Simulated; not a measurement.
# Sn3H3Pt: a trial structure relaxed, part 2 of 2

The task: take a trial cell of Sn3H3Pt to zero force and stress.

DFT PBE, scalar-relativistic, plane waves, PAW. The steps go on from the part before.

**4. Relaxation on the finer mesh**

The end of the coarse run is made exact in the group found at a tolerance of 0.06 Å and reduced to its primitive cell.

Input file input.yaml:

```yaml
crystal:
  lattice:
    - [4.7100805091, 0.0, 0.0]
    - [0.0, 4.7100805091, 0.0]
    - [0.0, 0.0, 4.7100805091]
  atoms:
    - { symbol: Sn, position: [0.0, 0.5, 0.5] }
    - { symbol: Sn, position: [0.5, 0.0, 0.5] }
    - { symbol: Sn, position: [0.5, 0.5, 0.0] }
    - { symbol: H, position: [0.5, 0.0, 0.0] }
    - { symbol: H, position: [0.0, 0.5, 0.0] }
    - { symbol: H, position: [0.0, 0.0, 0.5] }
    - { symbol: Pt, position: [0.0, 0.0, 0.0] }
basis:
  ecutwfc: 420
kpoints:
  mp_grid: { grid: [8, 8, 8] }
hamiltonian:
  xc: pbe
scf:
  occupations: { method: gaussian, width: 0.1 }
output:
  forces: true
  stress: true
  eigenvalues: true
  write_density: true
  write_potential: true
  elf: true
  volumetric_format: npy
relax:
  adjacent_minimum: "off"
  f_tol: 0.01
  max_steps: 80
  cell: { stress_tol: 0.05 }
```

Started as:

```sh
$ dft run input.yaml --threads 1 --pin off --max-ram 2048MiB --backend cpu --events-out ev --progress --plain --runs-dir out
```

Log:

```text
Warning: RAYON_NUM_THREADS=1 ignored (pool sized by the plan → 1); use --threads N
[... 10 set-up lines as earlier in the session ...]
Crystal: 7 atoms, lattice volume = 104.492 Å³
Basis set: ecut = 420 eV, 2007 PW (Γ), exchange–correlation on 64×64×64 points (8 copies of the dense FFT grid, shifted against one another)
Bands: 39, of which v1, the nominal top of the filled ones, is band 32 counted from 1 (31 counted from 0)
[... 1 set-up line as earlier in the session ...]
Space group: Pm-3m (ITA 221), of the structure as read, at distance tolerance 4.7e-5 Å
k-points: 35 of 512
[... 10 set-up lines as earlier in the session ...]
SCF iter   1: F=—  HF=-30639.781304 eV  |F-HF|=—  |Δ(HF+E_count)|=         —  Δρ=3.40e-3  dr2=1.60e-2  ethr=1.77e-3  ⟨swp⟩=7.6  Hψ=5838  notcnv=0
preconditioner: auto → Kerker (q_TF=auto, 2.508 Å⁻¹)  [metal: Δε(μ)=0.012 eV  Ē_g=16.596 eV  σ=0.100 eV  W_gap=0.07  n_scr=26 (ndim 8)  ℏωp=26.9 eV  f_vac=0.000  D(μ)=4.05/eV (n_scr^D=26)]
SCF iter   2: F=—  HF=-30639.779394 eV  |F-HF|=—  |Δ(HF+E_count)|=   1.91e-3  Δρ=1.97e-3  dr2=6.45e-3  ethr=2.53e-5  ⟨swp⟩=1.5  Hψ=1690  notcnv=0  defer=1
SCF iter   3: F=—  HF=-30639.777962 eV  |F-HF|=—  |Δ(HF+E_count)|=   1.43e-3  Δρ=3.65e-4  dr2=2.69e-4  ethr=1.02e-5  ⟨swp⟩=2.0  Hψ=1640  notcnv=0  defer=1
SCF iter   4: F=—  HF=-30639.777906 eV  |F-HF|=—  |Δ(HF+E_count)|=   5.57e-5  Δρ=1.41e-4  dr2=2.13e-5  ethr=4.26e-7  ⟨swp⟩=2.1  Hψ=1756  notcnv=0  defer=1
SCF iter   5: F=—  HF=-30639.777876 eV  |F-HF|=—  |Δ(HF+E_count)|=   3.10e-5  Δρ=3.45e-5  dr2=1.74e-6  ethr=3.39e-8  ⟨swp⟩=2.0  Hψ=1692  notcnv=0  defer=1
SCF iter   6: F=—  HF=-30639.777875 eV  |F-HF|=—  |Δ(HF+E_count)|=   1.53e-7  Δρ=9.00e-6  dr2=1.15e-7  ethr=2.76e-9  ⟨swp⟩=2.0  Hψ=1642  notcnv=0  defer=1
SCF iter   7: F=-30639.777875 eV  HF=-30639.777875 eV  |F-HF|=2.91e-11  |Δ(HF+E_count)|=   1.08e-8  Δρ=2.70e-6  dr2=6.88e-9  ethr=1.59e-10  ⟨swp⟩=12.3  Hψ=8684  notcnv=0
SCF 1 converged in 7 iterations: F = -30639.777875 eV  dr2 = 6.88e-9
relax step   1: F+E_penalty+E_count = -30639.77787536 eV  Δ(F+E_penalty+E_count) = +0.000e0 eV  max|allowed force component| = 6.274e-29 eV/Å  Δτ_max = 0.0000 Å  P = +0.451 GPa  Ω = 104.492 Å³  (7 SCF iters, dr2 threshold 1.00e-7 eV, accepted)
Crystal: 7 atoms, lattice volume = 106.685 Å³
Basis set: ecut = 420 eV, 2103 PW (Γ), exchange–correlation on 64×64×64 points (8 copies of the dense FFT grid, shifted against one another)
[... 2 set-up lines as earlier in the session ...]
iter 1 solved again at ethr=3.25e-5 eV; its pass at ethr=3.10e-3 eV (dr2=2.05e-2 eV) is discarded
SCF iter   1: F=—  HF=-30639.775499 eV  |F-HF|=—  |Δ(HF+E_count)|=         —  Δρ=2.99e-3  dr2=2.06e-2  ethr=3.25e-5  ⟨swp⟩=1.0  Hψ=7123  notcnv=0
preconditioner: auto → Kerker (q_TF=auto, 2.499 Å⁻¹)  [metal: Δε(μ)=0.033 eV  Ē_g=16.502 eV  σ=0.100 eV  W_gap=0.18  n_scr=26 (ndim 8)  ℏωp=26.7 eV  f_vac=0.000  D(μ)=3.99/eV (n_scr^D=26)]
SCF iter   2: F=—  HF=-30639.773607 eV  |F-HF|=—  |Δ(HF+E_count)|=   1.89e-3  Δρ=1.42e-3  dr2=5.50e-3  ethr=3.25e-5  ⟨swp⟩=1.0  Hψ=1365  notcnv=0
SCF iter   3: F=—  HF=-30639.772915 eV  |F-HF|=—  |Δ(HF+E_count)|=   6.92e-4  Δρ=2.65e-4  dr2=1.47e-4  ethr=8.73e-6  ⟨swp⟩=1.6  Hψ=1401  notcnv=0
SCF iter   4: F=—  HF=-30639.772851 eV  |F-HF|=—  |Δ(HF+E_count)|=   6.46e-5  Δρ=4.68e-5  dr2=5.16e-6  ethr=2.34e-7  ⟨swp⟩=2.2  Hψ=1798  notcnv=0
iter 5 did not close the SCF: its close was put off for the readings that it lacked (scf_convergence_deferred on its scf_iter line)
SCF iter   5: F=-30639.772850 eV  HF=-30639.772850 eV  |F-HF|=1.97e-7  |Δ(HF+E_count)|=   5.27e-7  Δρ=1.35e-5  dr2=2.87e-7  ethr=8.19e-9  ⟨swp⟩=2.4  Hψ=1978  notcnv=0
SCF iter   6: F=-30639.772850 eV  HF=-30639.772850 eV  |F-HF|=1.06e-8  |Δ(HF+E_count)|=   6.66e-8  Δρ=4.80e-6  dr2=3.04e-8  ethr=4.56e-10  ⟨swp⟩=6.9  Hψ=8831  notcnv=0
SCF 2 converged in 6 iterations: F = -30639.772850 eV  dr2 = 3.04e-8
relax step   2: F+E_penalty+E_count = -30639.77285002 eV  Δ(F+E_penalty+E_count) = +5.025e-3 eV  max|allowed force component| = 1.433e-29 eV/Å  Δτ_max = 0.0000 Å  P = -0.985 GPa  Ω = 106.685 Å³  energy of the carried Pulay correction = -1.176e-3 eV  (6 SCF iters, dr2 threshold 5.08e-7 eV, rejected (line search))
Crystal: 7 atoms, lattice volume = 105.171 Å³
iter 1 solved again at ethr=1.62e-5 eV; its pass at ethr=3.10e-3 eV (dr2=1.02e-2 eV) is discarded
SCF iter   1: F=—  HF=-30639.779671 eV  |F-HF|=—  |Δ(HF+E_count)|=         —  Δρ=2.08e-3  dr2=9.69e-3  ethr=1.62e-5  ⟨swp⟩=1.3  Hψ=6401  notcnv=0
preconditioner: auto → Kerker (q_TF=auto, 2.505 Å⁻¹)  [metal: Δε(μ)=0.012 eV  Ē_g=16.551 eV  σ=0.100 eV  W_gap=0.07  n_scr=26 (ndim 8)  ℏωp=26.9 eV  f_vac=0.000  D(μ)=4.32/eV (n_scr^D=32)]
SCF iter   2: F=—  HF=-30639.778806 eV  |F-HF|=—  |Δ(HF+E_count)|=   8.65e-4  Δρ=9.95e-4  dr2=2.64e-3  ethr=1.54e-5  ⟨swp⟩=1.0  Hψ=1365  notcnv=0
SCF iter   3: F=—  HF=-30639.778472 eV  |F-HF|=—  |Δ(HF+E_count)|=   3.35e-4  Δρ=1.86e-4  dr2=8.61e-5  ethr=4.19e-6  ⟨swp⟩=1.4  Hψ=1388  notcnv=0
SCF iter   4: F=—  HF=-30639.778426 eV  |F-HF|=—  |Δ(HF+E_count)|=   4.52e-5  Δρ=3.26e-5  dr2=1.92e-6  ethr=1.37e-7  ⟨swp⟩=1.9  Hψ=1539  notcnv=0
SCF iter   5: F=—  HF=-30639.778432 eV  |F-HF|=—  |Δ(HF+E_count)|=   5.24e-6  Δρ=5.79e-6  dr2=4.95e-8  ethr=3.05e-9  ⟨swp⟩=2.0  Hψ=1775  notcnv=0
SCF iter   6: F=—  HF=-30639.778432 eV  |F-HF|=—  |Δ(HF+E_count)|=   6.79e-9  Δρ=1.99e-6  dr2=5.73e-9  ethr=7.86e-11  ⟨swp⟩=2.1  Hψ=1847  notcnv=0
SCF iter   7: F=—  HF=-30639.778432 eV  |F-HF|=—  |Δ(HF+E_count)|=  2.66e-10  Δρ=5.70e-7  dr2=3.73e-10  ethr=9.09e-12  ⟨swp⟩=2.2  Hψ=2178  notcnv=0
SCF iter   8: F=—  HF=-30639.778432 eV  |F-HF|=—  |Δ(HF+E_count)|=  1.02e-10  Δρ=2.20e-7  dr2=7.08e-11  ethr=1.00e-12  ⟨swp⟩=6.3  Hψ=6228  notcnv=0
SCF iter   9: F=-30639.778432 eV  HF=-30639.778432 eV  |F-HF|=0.00e0  |Δ(HF+E_count)|=  1.09e-11  Δρ=5.11e-8  dr2=3.49e-12  ethr=1.00e-12  ⟨swp⟩=5.6  Hψ=5346  notcnv=0
SCF 3 converged in 9 iterations: F = -30639.778432 eV  dr2 = 3.49e-12
relax step   3: F+E_penalty+E_count = -30639.77843167 eV  Δ(F+E_penalty+E_count) = -5.563e-4 eV  max|allowed force component| = 6.941e-29 eV/Å  Δτ_max = 0.0000 Å  P = -0.012 GPa  Ω = 105.171 Å³  energy of the carried Pulay correction = -3.665e-4 eV  (9 SCF iters, accepted)
[... 1 set-up line as earlier in the session ...]
iter 1 solved again at ethr=6.55e-8 eV; its pass at ethr=3.10e-3 eV (dr2=4.12e-5 eV) is discarded
SCF iter   1: F=—  HF=-30639.778848 eV  |F-HF|=—  |Δ(HF+E_count)|=         —  Δρ=4.65e-5  dr2=7.67e-8  ethr=6.55e-8  ⟨swp⟩=3.3  Hψ=9052  notcnv=0
preconditioner: auto → Kerker (q_TF=auto, 2.505 Å⁻¹)  [metal: Δε(μ)=0.031 eV  Ē_g=16.554 eV  σ=0.100 eV  W_gap=0.17  n_scr=26 (ndim 8)  ℏωp=26.9 eV  f_vac=0.000  D(μ)=4.23/eV (n_scr^D=32)]
SCF iter   2: F=—  HF=-30639.778830 eV  |F-HF|=—  |Δ(HF+E_count)|=   1.80e-5  Δρ=2.36e-5  dr2=1.95e-8  ethr=1.22e-10  ⟨swp⟩=2.3  Hψ=2504  notcnv=0
SCF iter   3: F=—  HF=-30639.778833 eV  |F-HF|=—  |Δ(HF+E_count)|=   2.75e-6  Δρ=1.50e-6  dr2=2.01e-10  ethr=3.09e-11  ⟨swp⟩=2.1  Hψ=2318  notcnv=0
iter 4 did not close the SCF: its close was put off for the readings that it lacked (scf_convergence_deferred on its scf_iter line)
SCF iter   4: F=-30639.778833 eV  HF=-30639.778833 eV  |F-HF|=6.55e-11  |Δ(HF+E_count)|=   9.03e-9  Δρ=1.71e-7  dr2=1.02e-11  ethr=1.00e-12  ⟨swp⟩=1.5  Hψ=1411  notcnv=0
iter 5 did not close the SCF: its close was put off for the readings that it lacked (scf_convergence_deferred on its scf_iter line)
SCF iter   5: F=-30639.778833 eV  HF=-30639.778833 eV  |F-HF|=1.46e-11  |Δ(HF+E_count)|=  5.46e-11  Δρ=3.93e-8  dr2=6.76e-13  ethr=1.00e-12  ⟨swp⟩=1.0  Hψ=1365  notcnv=0
iter 6 did not close the SCF: its close was put off for the readings that it lacked (scf_convergence_deferred on its scf_iter line)
SCF iter   6: F=-30639.778833 eV  HF=-30639.778833 eV  |F-HF|=1.46e-11  |Δ(HF+E_count)|=  1.09e-11  Δρ=4.05e-9  dr2=1.87e-14  ethr=1.00e-12  ⟨swp⟩=1.0  Hψ=1365  notcnv=0
iter 7 did not close the SCF: its close was put off for the readings that it lacked (scf_convergence_deferred on its scf_iter line)
SCF iter   7: F=-30639.778833 eV  HF=-30639.778833 eV  |F-HF|=7.28e-12  |Δ(HF+E_count)|=  7.28e-12  Δρ=1.08e-9  dr2=2.38e-15  ethr=1.00e-12  ⟨swp⟩=1.0  Hψ=1365  notcnv=0
SCF iter   8: F=-30639.778833 eV  HF=-30639.778833 eV  |F-HF|=3.64e-12  |Δ(HF+E_count)|=  7.28e-12  Δρ=2.40e-10  dr2=7.50e-17  ethr=1.00e-12  ⟨swp⟩=3.0  Hψ=3571  notcnv=0
SCF 4 converged in 8 iterations: F = -30639.778833 eV  dr2 = 7.50e-17
relax step   4: F+E_penalty+E_count = -30639.77883319 eV  Δ(F+E_penalty+E_count) = -4.015e-4 eV  max|allowed force component| = 3.033e-29 eV/Å  Δτ_max = 0.0000 Å  P = -0.012 GPa  Ω = 105.171 Å³  stress off target by 1.22e-2 GPa  SCF on the basis re-selected at this cell (its energy is not comparable with the rows above)  (8 SCF iters)
basis re-selected at this cell: Δ(F+E_penalty+E_count) = -4.015e-4 eV, ΔP = -0.000 GPa vs the last step (what re-selecting the basis moved, of the pressure what is left beyond the Pulay correction that the steps carried, after the strain that the cell walked since its last selection, with what the two solves' SCF thresholds leave and, on support functions, any second-order correction that the steps lacked; it is no measure of the basis error at this ecutwfc). This SCF's stress stands 1.22e-2 GPa from its target on what of the cell is left free (relax.cell.stress_tol is 5.00e-2 GPa) and its largest allowed force component is 3.03e-29 eV/Å (relax.f_tol is 1.00e-2 eV/Å): within both
SCF converged after 8 iterations
Free energy (F): -30639.778833 eV
Harris-Foulkes:  -30639.778833 eV  (|F-HF|=3.64e-12)
Internal energy: -30639.757703 eV  (E = F + TS)
E sigma→0 (E₀):  -30639.768268 eV
Entropy (-TS):   -0.021130 eV (-3.019 meV/atom)
Fermi energy:    12.104416 eV
--- Per-component energies (eV) ---
  E_band       = -497.203293
  E_kinetic    = 1232.690641
  E_local      = -4510.091278  (includes V_loc(G=0)·N_el)
  E_nonlocal   = 106.863935
  E_hartree    = 2321.879383
  E_xc         = -1436.771457
  E_vxc        = -625.492322  (∫ρ·V_xc dr)
  E_paw        = -21857.630684  (= ΣΔE_a)
  E_vpaw       = -1344.930343  (= ΣTr[D̂ρ^β])
  E_aug_tail   = -0.002691  (compensation charges beyond the density's cutoff)
  E_ewald      = -6496.695552
  E_smearing   = -0.021130  (= −TS)
  E_closure    = -0.000000  (closes the sum)
  Σ components = -30639.778833   (vs F -30639.778833, Δ=0.00e0)
--- Forces (eV/Å), atoms counted from 1 ---
  atom   1  Sn    -0.00000000     0.00000000     0.00000000
  atom   2  Sn     0.00000000    -0.00000000     0.00000000
  atom   3  Sn     0.00000000    -0.00000000     0.00000000
  atom   4  H      0.00000000     0.00000000    -0.00000000
  atom   5  H      0.00000000    -0.00000000    -0.00000000
  atom   6  H     -0.00000000    -0.00000000     0.00000000
  atom   7  Pt     0.00000000     0.00000000    -0.00000000
  max |Σ_I F_I| component: 5.94e-29 eV/Å
--- Stress (GPa, compression-positive) ---
       -0.012161       0.000000      -0.000000
        0.000000      -0.012161      -0.000000
       -0.000000      -0.000000      -0.012161
  P = ⅓ Tr σ = -0.0122 GPa (-0.122 kbar)
--- Band table (eV; the first three rows and the last of 35) ---
  k-point 0: bands = ["-85.7439", "-39.9883", "-39.9883", "-39.9883", "-9.6007", "-9.6007", "-9.6007", "-9.5817", "-9.5817", "-9.5615", "-9.4811", "-9.4811", "-9.4811", "-9.4168", "-9.3989", "-9.3989", "-9.3477", "-9.3477", "-9.3477", "0.4243", "5.2230", "5.2230", "8.8113", "8.8113", "8.8113", "9.3771", "9.5922", "9.5922", "9.5922", "9.9214", "9.9214", "13.1912", "13.1912", "13.8221", "13.8221", "13.8221", "15.8662", "15.8662", "15.8662"]
  k-point 1: bands = ["-85.7439", "-39.9884", "-39.9883", "-39.9883", "-9.5992", "-9.5921", "-9.5921", "-9.5803", "-9.5757", "-9.5555", "-9.4825", "-9.4810", "-9.4810", "-9.4214", "-9.4037", "-9.3986", "-9.3574", "-9.3574", "-9.3477", "0.5344", "4.8958", "5.3084", "8.2495", "8.7534", "8.7534", "9.5695", "9.5944", "9.7258", "9.7356", "9.7356", "10.7947", "12.6024", "12.7557", "13.7551", "13.7551", "14.9562", "15.4930", "15.6022", "15.6022"]
  k-point 2: bands = ["-85.7439", "-39.9885", "-39.9883", "-39.9883", "-9.5954", "-9.5772", "-9.5676", "-9.5676", "-9.5592", "-9.5386", "-9.4863", "-9.4807", "-9.4807", "-9.4346", "-9.4174", "-9.3979", "-9.3846", "-9.3846", "-9.3477", "0.8634", "4.0570", "5.5572", "8.1856", "8.6407", "8.6407", "8.7638", "9.5996", "9.7918", "10.1204", "10.1204", "11.6417", "12.2555", "12.6845", "13.2716", "13.2716", "15.2788", "15.5611", "15.5611", "16.6537"]
  k-point 34: bands = ["-85.7439", "-39.9885", "-39.9885", "-39.9885", "-9.5630", "-9.5630", "-9.5630", "-9.5579", "-9.5313", "-9.5313", "-9.5313", "-9.4633", "-9.4633", "-9.4200", "-9.4200", "-9.4200", "-9.3847", "-9.3847", "-9.3847", "4.8460", "4.8460", "4.8460", "5.4100", "5.4100", "5.4100", "7.3067", "9.3297", "9.6437", "9.6437", "10.3574", "10.3574", "10.3574", "16.5024", "16.5024", "16.5024", "18.0415", "18.0415", "18.1031", "18.1031"]
--- Relaxed structure (3 steps of the walk, 2 accepted, 1 SCFs on fresh bases) ---
  F+E_penalty+E_count = -30639.77883319 eV   max|allowed force component| = 3.033e-29 eV/Å   (the final SCF, on the basis selected at the relaxed cell)
  cell:  # Å, volume = 105.1711 Å³
    - [4.7202553576115935, 1.9259299443872356e-34, 0.0]
    - [1.9259299443872356e-34, 4.7202553576115935, -1.6049416203226965e-35]
    - [3.209883240645393e-35, -1.6049416203226965e-35, 4.7202553576115935]
  atoms:
    - { symbol: Sn, position: [-2.7667524811225877e-46, 0.5000000000000001, 0.5000000000000001] }
    - { symbol: Sn, position: [0.5000000000000001, 1.2394278151875034e-47, 0.5000000000000001] }
    - { symbol: Sn, position: [0.5000000000000001, 0.5000000000000001, 1.1953271974709822e-47] }
    - { symbol: H, position: [0.5000000000000001, -9.295875661700656e-48, 1.8151683030302527e-47] }
    - { symbol: H, position: [-5.201467402310422e-46, 0.5000000000000001, -4.430107506977814e-49] }
    - { symbol: H, position: [-5.122039517038257e-46, 0.0, 0.5000000000000001] }
    - { symbol: Pt, position: [-2.0229718694289906e-46, 1.239627133776758e-47, 1.1953547361418739e-47] }
```

Run time: 30 s. Hardware: 1 thread of Arm Neoverse V2, shared host; peak memory 0.43 GiB.

Relaxation path:

| step | energy from step 1 (eV/cell) | largest force component (eV/Å) | pressure (GPa) | volume (Å³) |
| --- | --- | --- | --- | --- |
| 1 | 0.0000 | 0.0000 | 0.45 | 104.49 |
| 2 | 0.0050 | 0.0000 | -0.98 | 106.69 |
| 3 | -0.0006 | 0.0000 | -0.01 | 105.17 |
| 4 | -0.0010 | 0.0000 | -0.01 | 105.17 |

Step 1 is the start. Step 4 repeats the geometry before it on a plane-wave basis chosen anew for that cell, so its energy need not be comparable with the rows above. Step 2 was tried and not accepted.

|  | before | after | change |
| --- | --- | --- | --- |
| a (Å) | 4.710 | 4.720 | +0.2 % |
| b (Å) | 4.710 | 4.720 | +0.2 % |
| c (Å) | 4.710 | 4.720 | +0.2 % |
| volume (Å³/atom) | 14.93 | 15.02 | +0.6 % |
| shortest distance (Å) | 2.355 | 2.360 | +0.2 % |
| space group (0.01 Å) | Pm-3m | Pm-3m | same |

The run keeps the 48 symmetry operations of the start, so it could not have lowered the symmetry.

Density in a lattice plane of the grid's cell (edges 4.72 and 4.72 Å, at 0.000 of the third edge), which holds Sn and H and Pt.

Values in e/Å³, 12 rows by 12 columns:
```
 8.76  6.00  1.45  0.33  0.21  0.35  0.56  0.35  0.21  0.33  1.45  6.00
 2.31  1.45  0.50  0.20  0.15  0.19  0.23  0.19  0.15  0.20  0.50  1.45
 0.41  0.33  0.20  0.15  0.16  0.24  0.29  0.24  0.16  0.15  0.20  0.33
 0.25  0.21  0.15  0.16  0.33  0.84  1.32  0.84  0.33  0.16  0.15  0.21
 0.57  0.35  0.19  0.24  0.84  4.09  7.96  4.09  0.84  0.24  0.19  0.35
 1.52  0.56  0.23  0.29  1.32  7.96 16.53  7.96  1.32  0.29  0.23  0.56
 0.57  0.35  0.19  0.24  0.84  4.09  7.96  4.09  0.84  0.24  0.19  0.35
 0.25  0.21  0.15  0.16  0.33  0.84  1.32  0.84  0.33  0.16  0.15  0.21
 0.41  0.33  0.20  0.15  0.16  0.24  0.29  0.24  0.16  0.15  0.20  0.33
 2.31  1.45  0.50  0.20  0.15  0.19  0.23  0.19  0.15  0.20  0.50  1.45
 8.76  6.00  1.45  0.33  0.21  0.35  0.56  0.35  0.21  0.33  1.45  6.00
11.96  8.76  2.31  0.41  0.25  0.57  1.52  0.57  0.25  0.41  2.31  8.76
```
Columns run along the first of these edges and rows up along the second, over one cell in 12 and 12 even steps from the bottom left corner. Atoms in the plane (fractional): Sn at (0.50, 0.50), H at (0.50, 0.00), H at (1.00, 0.50), Pt at (1.00, 0.00).

ELF in the same plane.

Values, 12 rows by 12 columns:
```
0.67 0.64 0.43 0.25 0.34 0.83 0.97 0.83 0.34 0.25 0.43 0.64
0.48 0.43 0.30 0.24 0.22 0.34 0.41 0.34 0.22 0.24 0.30 0.43
0.25 0.25 0.24 0.19 0.22 0.25 0.25 0.25 0.22 0.19 0.24 0.25
0.39 0.34 0.22 0.22 0.28 0.33 0.31 0.33 0.28 0.22 0.22 0.34
0.96 0.83 0.34 0.25 0.33 0.12 0.02 0.12 0.33 0.25 0.34 0.83
1.00 0.97 0.41 0.25 0.31 0.02 0.00 0.02 0.31 0.25 0.41 0.97
0.96 0.83 0.34 0.25 0.33 0.12 0.02 0.12 0.33 0.25 0.34 0.83
0.39 0.34 0.22 0.22 0.28 0.33 0.31 0.33 0.28 0.22 0.22 0.34
0.25 0.25 0.24 0.19 0.22 0.25 0.25 0.25 0.22 0.19 0.24 0.25
0.48 0.43 0.30 0.24 0.22 0.34 0.41 0.34 0.22 0.24 0.30 0.43
0.67 0.64 0.43 0.25 0.34 0.83 0.97 0.83 0.34 0.25 0.43 0.64
0.67 0.67 0.48 0.25 0.39 0.96 1.00 0.96 0.39 0.25 0.48 0.67
```
Columns run along the first of these edges and rows up along the second, over one cell in 12 and 12 even steps from the bottom left corner. Atoms in the plane (fractional): Sn at (0.50, 0.50), H at (0.50, 0.00), H at (1.00, 0.50), Pt at (1.00, 0.00).

Both are smooth fields of the valence electrons: close to the nuclei they are not physical.

Maxima of ELF outside the ion cores: 1.00 at H.

**5. Variant: n_extra_bands 2, accuracy high**

Input file input.yaml:

```yaml
crystal:
  lattice:
    - [4.7202553576, 0.0, 0.0]
    - [0.0, 4.7202553576, 0.0]
    - [0.0, 0.0, 4.7202553576]
  atoms:
    - { symbol: Sn, position: [0.0, 0.5, 0.5] }
    - { symbol: Sn, position: [0.5, 0.0, 0.5] }
    - { symbol: Sn, position: [0.5, 0.5, 0.0] }
    - { symbol: H, position: [0.5, 0.0, 0.0] }
    - { symbol: H, position: [0.0, 0.5, 0.0] }
    - { symbol: H, position: [0.0, 0.0, 0.5] }
    - { symbol: Pt, position: [0.0, 0.0, 0.0] }
basis:
  ecutwfc: 420
kpoints:
  mp_grid: { grid: [8, 8, 8] }
hamiltonian:
  xc: pbe
scf:
  occupations: { method: gaussian, width: 0.1 }
  n_extra_bands: 2
output:
  forces: true
  eigenvalues: true
  stress: true
accuracy: high
```

Started as:

```sh
$ dft run input.yaml --threads 1 --pin off --max-ram 2048MiB --backend cpu --events-out ev --progress --plain --runs-dir out
```

Log (excerpt; [...] marks lines left out):

```text
Warning: RAYON_NUM_THREADS=1 ignored (pool sized by the plan → 1); use --threads N
scf.n_extra_bands = 2 over 32 filled bands (N_el = 63.0): the run solves 34 bands
[...]
[... 4 set-up lines as earlier in the session ...]
[...]
  atom   4  H     -0.00000000     0.00000000     0.00000000
  atom   5  H     -0.00000000     0.00000000    -0.00000000
  atom   6  H      0.00000000    -0.00000000    -0.00000000
  atom   7  Pt    -0.00000000    -0.00000000     0.00000000
[...]
--- Stress (GPa, compression-positive) ---
       -0.012160       0.000000       0.000000
        0.000000      -0.012160       0.000000
        0.000000       0.000000      -0.012160
  P = ⅓ Tr σ = -0.0122 GPa (-0.122 kbar)
--- Band table (eV; the first three rows and the last of 35) ---
[...]
```

Wall time 7.3 s (1 thread of Arm Neoverse V2, shared host); peak memory 0.41 GiB.

| run | ending | energy change | pressure (GPa) | gap (eV) | force (eV/Å) | cycles | time |
| --- | --- | --- | --- | --- | --- | --- | --- |
| step 4 | converged | 0 | 0.0 | 0.00 | 0.00 | - | 30 s |
| variant | converged | 0.0 meV/atom | 0.0 | 0.00 | 0.00 | 9 | 7.3 s |

The changed input (band count and accuracy level) leaves the energy the same to the digits printed.

**6. What came out**

This closing draws on all 2 parts. Changes of volume or cell count from the first structure of part 1.

```
                                                                       quantity                                                                      value
                                         symmetry at the end (tolerance 0.05 Å)                                                space group Pm-3m (No. 221)
                                                              conventional cell  a = 4.720 Å, b = 4.720 Å, c = 4.720 Å, α = 90.00°, β = 90.00°, γ = 90.00°
                                                                         volume                                                              15.02 Å³/atom
energy over the elements (uncorrected; H, N, O, F and Cl as molecules), grey Sn                                                              +0.50 eV/atom
                                                                gap on the mesh                                                               none (metal)
```

In words: The space group Pm-3m (No. 221) is kept, and the volume per atom shrinks by 17.2 % from the first guess. The formation energy is positive, so the separate elements lie lower. No finished test with a distortion of lower symmetry is shown, so the end may be a saddle point. Spin-orbit coupling is left out for Pt.
